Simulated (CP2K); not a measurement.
# CH6AlOSi (SMILES [CH3][Al][O][SiH3]) at GFN1-xTB

Aim: the vertical ionisation energy of CH6AlOSi at GFN1-xTB, from 2 runs. 

The results are computed with CP2K 2026.2.

4 further runs of the same task are left out: 1 that didn't finish, 3 set aside as unsound or not needed. Runs told in other sessions of the task aren't counted.

### Step 1. The system as given

CH6AlOSi has 10 atoms, charge 0, and is taken as a doublet. SMILES: `[CH3][Al][O][SiH3]`. The coordinates come from a PBE0-D4/def2-TZVP relaxation. This is one conformer, not always the lowest.

Bond lengths: C1–Al2 1.967 Å, Al2–O3 1.696 Å, O3–Si4 1.625 Å, C1–H5 1.095 Å, C1–H6 1.095 Å, C1–H7 1.091 Å, Si4–H8 1.489 Å, Si4–H9 1.487 Å, Si4–H10 1.488 Å. Some angles: C1–Al2–O3 116.4°, Al2–O3–Si4 163.5°, Al2–C1–H5 108.9°, Al2–C1–H6 109.0°, Al2–C1–H7 113.2°, O3–Si4–H8 111.1°, O3–Si4–H9 110.0°, O3–Si4–H10 110.0°, H5–C1–H6 107.8°, H5–C1–H7 108.9°.

### Step 2. The energy at GFN1-xTB

File molecule.xyz:

```xyz
10

C      0.243800     1.981800    -1.341400
Al     1.086500     0.300600    -0.766100
O      0.194200    -0.660700     0.309100
Si    -0.287900    -1.859400     1.294000
H     -0.701000     1.751800    -1.844500
H      0.014800     2.586100    -0.457700
H      0.869800     2.566000    -2.016900
H      0.686800    -2.984600     1.283800
H     -1.611000    -2.377800     0.854700
H     -0.413000    -1.355000     2.687900
```

File qs.inp:

```
&global
 project qs
 run_type ENERGY
 print_level MEDIUM
&end

&force_eval
 method Quickstep
 &dft
  charge 0
  multiplicity 2
  unrestricted_kohn_sham T
  &qs
   method XTB
   eps_default 1.0E-10
   &xtb
    gfn_type TBLITE
    &tblite
     method GFN1
    &end
    check_atomic_charges F
   &end
  &end
  &poisson
   periodic NONE
   poisson_solver ANALYTIC
  &end
  &scf
   scf_guess ATOMIC
   eps_scf 1.0E-06
   max_scf 150
   added_mos 4
   &diagonalization
    algorithm STANDARD
   &end
   &mixing
    method DIRECT_P_MIXING
    alpha 0.4
   &end
   &smear ON
    method FERMI_DIRAC
    electronic_temperature [K] 300
    fixed_magnetic_moment 1.0
   &end
  &end
  &print
   &moments
    periodic F
    reference COM
    max_moment 1
   &end
   &mo ON
    energies T
    occupation_numbers T
    ndigits 6
    &each
     qs_scf 0
    &end
    add_last NUMERIC
   &end
   &hirshfeld OFF
   &end
  &end
 &end
 &subsys
  &cell
   abc [angstrom] 14.7 17.6 16.7
   periodic NONE
  &end
  &topology
   coord_file_name molecule.xyz
   coord_file_format XYZ
   &center_coordinates
   &end
  &end
 &end
&end
```

The run is started by

```bash
$ OMP_NUM_THREADS=1 cp2k.psmp -i qs.inp -o qs.out
```

Output:

```text
CP2K| version string:                                       CP2K version 2026.2
[...]
 GLOBAL| Method name                                                        CP2K
[...]
 GLOBAL| Run type                                                         ENERGY
[...]
                             - Atoms:                                         10
[...]
                             - Spherical basis functions:                     38
[...]
 Number of electrons:                                                         12
[...]
  *** SCF run converged in    15 steps ***
[...]
  Fermi energy:                                                -0.27510141509226
[...]
 TB_DIPOLE| Moment [Debye]          1.29889165       1.45054749      -1.59880268
 TB_DIPOLE| Derivative [a.u.]       0.00000000       0.00000000       0.00000000
[...]
 ENERGY| Total FORCE_EVAL ( QS ) energy [hartree]            -13.293820651310989
[...]
```

It took 0.26 s on 1 thread of Arm Neoverse V2, shared host.

### Step 3. The singlet cation, same level

molecule.xyz is that of step 2.

File calc.inp:

```
&GLOBAL
 PROJECT calc
 RUN_TYPE ENERGY
 PRINT_LEVEL MEDIUM
&END GLOBAL

&FORCE_EVAL
 METHOD QUICKSTEP
 &DFT
  CHARGE 1
  MULTIPLICITY 1
  &QS
   METHOD XTB
   EPS_DEFAULT 1.0E-10
   &XTB
    GFN_TYPE TBLITE
    &TBLITE
     METHOD GFN1
    &END TBLITE
    CHECK_ATOMIC_CHARGES F
   &END XTB
  &END QS
  &POISSON
   PERIODIC NONE
   POISSON_SOLVER ANALYTIC
  &END POISSON
  &SCF
   SCF_GUESS ATOMIC
   EPS_SCF 1.0E-06
   MAX_SCF 150
   ADDED_MOS 4
   &DIAGONALIZATION
    ALGORITHM STANDARD
   &END DIAGONALIZATION
   &MIXING
    METHOD DIRECT_P_MIXING
    ALPHA 0.4
   &END MIXING
  &END SCF
  &PRINT
   &MOMENTS
    PERIODIC F
    REFERENCE COM
    MAX_MOMENT 1
   &END MOMENTS
   &MO ON
    ENERGIES T
    OCCUPATION_NUMBERS T
    NDIGITS 6
    &EACH
     QS_SCF 0
    &END EACH
    ADD_LAST NUMERIC
   &END MO
   &HIRSHFELD OFF
   &END HIRSHFELD
  &END PRINT
 &END DFT
 &SUBSYS
  &CELL
   ABC [angstrom] 14.7 17.6 16.7
   PERIODIC NONE
  &END CELL
  &TOPOLOGY
   COORD_FILE_NAME molecule.xyz
   COORD_FILE_FORMAT XYZ
   &CENTER_COORDINATES
   &END CENTER_COORDINATES
  &END TOPOLOGY
 &END SUBSYS
&END FORCE_EVAL
```

The run is started by

```bash
$ OMP_NUM_THREADS=1 cp2k.psmp -i calc.inp > calc.out 2>&1
```

Output:

```text
CP2K| version string:                                       CP2K version 2026.2
[...]
 GLOBAL| Method name                                                        CP2K
[...]
 GLOBAL| Run type                                                         ENERGY
[...]
                             - Atoms:                                         10
[...]
                             - Spherical basis functions:                     38
[...]
 Number of electrons:                                                         22
[...]
  *** SCF run converged in    20 steps ***
[...]
  Fermi energy:                                                -0.57465029268938
[...]
 TB_DIPOLE| Moment [Debye]          1.47519981       4.38885992      -3.52191284
 TB_DIPOLE| Derivative [a.u.]       0.00000000       0.00000000       0.00000000
[...]
 ENERGY| Total FORCE_EVAL ( QS ) energy [hartree]            -12.839909590547677
[...]
```

Run time: 0.26 s. Hardware: 1 thread of Arm Neoverse V2, shared host.

### Step 4. Results

At GFN1-xTB:

```
                                                   quantity         value
                             doublet CH6AlOSi: total energy  -13.29382 Eh
doublet CH6AlOSi: dipole moment (from atomic charges alone)        2.52 D
       doublet CH6AlOSi: HOMO energy (highest over α and β)      -9.39 eV
        doublet CH6AlOSi: LUMO energy (lowest over α and β)      -8.90 eV
                        doublet CH6AlOSi: dispersion energy  -7.41 kJ/mol
                               singlet cation: total energy  -12.83991 Eh
                                singlet cation: HOMO energy     -15.99 eV
                                singlet cation: LUMO energy     -15.29 eV
                              singlet cation: HOMO–LUMO gap       0.71 eV
                          singlet cation: dispersion energy  -7.41 kJ/mol
         vertical ionisation energy (to the singlet cation)     12.352 eV
```

In words: Removing an electron at fixed nuclei costs 12.35 eV (285 kcal/mol). Only the singlet of the ionised species was computed; a triplet could lie lower. xTB total energies overstate such differences by several eV unless an empirical shift is taken off; none is applied here. The dipole (doublet CH6AlOSi) comes from point charges on the atoms alone, without atomic dipoles, so it is partial.
